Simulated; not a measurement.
**HfBr5: what a guessed cell relaxes into**

Where does this trial cell of HfBr5 go when cell and atoms are let free?

Method: DFT PBE, scalar-relativistic, plane waves, PAW.

## (1) The structure to begin with

It takes space group F-43m (No. 216, cubic). The conventional cell has a = 9.045 Å, b = 9.045 Å, c = 9.045 Å, α = 90.00°, β = 90.00°, γ = 90.00°. Around Hf (site symmetry -43m) lie 16 Br at 3.75 to 3.92 Å. Around Br (site symmetry 3m) lie 9 Br at 3.20 to 3.75 Å and 3 Hf at 3.75 Å. Br (site symmetry -43m) has 12 Br at 3.75 Å and 4 Hf at 3.92 Å in its first shell of neighbours.

Coordinates:

```cif
data_structure
_symmetry_space_group_name_H-M 'F-43m'
_symmetry_Int_Tables_number 216
_cell_length_a 9.0452
_cell_length_b 9.0452
_cell_length_c 9.0452
_cell_angle_alpha 90.000
_cell_angle_beta 90.000
_cell_angle_gamma 90.000
_cell_volume 740.04
loop_
_atom_site_label
_atom_site_type_symbol
_atom_site_symmetry_multiplicity
_atom_site_Wyckoff_symbol
_atom_site_fract_x
_atom_site_fract_y
_atom_site_fract_z
_atom_site_occupancy
Hf1 Hf 4 a 0.00000 0.00000 0.00000 1
Br1 Br 16 e 0.62500 0.12500 0.12500 1
Br2 Br 4 c 0.25000 0.25000 0.25000 1
```

The cell is invented: species swapped into a database cell of DyCu5 (F-43m, No. 216), with Hf on the Dy sites and Br on the Cu sites. Lengths come from tabulated atomic sizes and are only a guess.

## (2) Probe: one point on a coarse mesh

Contents of input.yaml:

```yaml
crystal:
  lattice:
    - [0.0, 4.52259423, 4.52259423]
    - [4.52259423, 0.0, 4.52259423]
    - [4.52259423, 4.52259423, 0.0]
  atoms:
    - { symbol: Hf, position: [0.0, 0.0, 0.0] }
    - { symbol: Br, position: [0.375, 0.375, 0.875] }
    - { symbol: Br, position: [0.375, 0.875, 0.375] }
    - { symbol: Br, position: [0.875, 0.375, 0.375] }
    - { symbol: Br, position: [0.375, 0.375, 0.375] }
    - { symbol: Br, position: [0.75, 0.75, 0.75] }
basis:
  ecutwfc: 420
kpoints:
  mp_grid: { grid: [4, 4, 4] }
hamiltonian:
  xc: pbe
scf:
  occupations: { method: gaussian, width: 0.1 }
  lower_state_search: "off"
output:
  forces: true
  stress: true
  eigenvalues: true
```

Command:

```console
dft run input.yaml --threads 1 --pin off --max-ram 2560MiB --backend cpu --events-out ev --progress --plain --runs-dir out
```

The program printed, shortened:

```text
Warning: RAYON_NUM_THREADS=1 ignored (pool sized by the plan → 1); use --threads N
[...]
Pseudopotentials: kind: paw
Pseudopotential: Hf, paw, valence charge 26, recommended cutoff 420 eV (normal), Hf.paw
Pseudopotential: Br, paw, valence charge 7, recommended cutoff 420 eV (normal), Br.paw
Functional definition: PBE
[...]
Crystal: 6 atoms, lattice volume = 185.009 Å³
Basis set: ecut = 420 eV, 3695 PW (Γ), exchange–correlation on 90×90×90 points (8 copies of the dense FFT grid, shifted against one another)
Bands: 37, of which v1, the nominal top of the filled ones, is band 31 counted from 1 (30 counted from 0)
Symmetry: 24 space group operations
Space group: F-43m (ITA 216), of the structure as read, at distance tolerance 5.7e-5 Å
[...]
SCF converged after 9 iterations
Free energy (F): -29633.558752 eV
[...]
E sigma→0 (E₀):  -29633.533794 eV
Entropy (-TS):   -0.049916 eV (-8.319 meV/atom)
Fermi energy:    5.252108 eV
[...]
--- Forces (eV/Å), atoms counted from 1 ---
  atom   1  Hf    -0.00000000     0.00000000    -0.00000000
  atom   2  Br     0.05341728     0.05341728    -0.05341728
  atom   3  Br     0.05341728    -0.05341728     0.05341728
  atom   4  Br    -0.05341728     0.05341728     0.05341728
  atom   5  Br    -0.05341728    -0.05341728    -0.05341728
  atom   6  Br    -0.00000000     0.00000000     0.00000000
[...]
--- Stress (GPa, compression-positive) ---
       -4.826022       0.000000       0.000000
        0.000000      -4.826022      -0.000000
        0.000000      -0.000000      -4.826022
  P = ⅓ Tr σ = -4.8260 GPa (-48.260 kbar)
--- Band table (eV; the first three rows and the last of 8) ---
[...]
```

It took 8.7 s on 1 thread of Intel Xeon at 2.50GHz (Skylake/Cascade Lake), shared host; peak memory 0.41 GiB.

The probe gives pressure -4.8 GPa, largest force 0.09 eV/Å, gap on this mesh none (metal). A cheap, loose relaxation comes first.

[end of part 1 of 3]
